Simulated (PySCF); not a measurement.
# ScBr: NMR shieldings with heavy atoms, spin-spin couplings with heavy atoms, relativistic core levels

Programs: PySCF 2.14.0, with routines of our own; each step states its level. All values are computed. Atoms count from 0.

## (1) The starting structure

2 atoms, charge 0, multiplicity 1; geometry from: GFN2-xTB.

## (2) Geometry optimisation at PBE0-D3(BJ)/def2-SVP

Job settings and geometry (Å):

```
{"job": {"xc": "PBE0", "basis": "def2-SVP", "d3": "d3bj", "grid": 1, "maxiter": 30, "shake": 0.01, "kind": "geom"}, "charge": 0, "multiplicity": 1}
Sc     1.401390    -0.028810     0.001770
Br    -1.383900    -0.000010    -0.013890
```

Launch:

```
$ OMP_NUM_THREADS=1 python heavy_run.py task.json out
```

The driver reads the jobs from task.json and runs them one after another.

**Question.** How long does this first job take on 1 thread of Arm Neoverse V1, shared host, and how much memory does it need?

About 8.4 s, with a peak of 0.29 GiB.
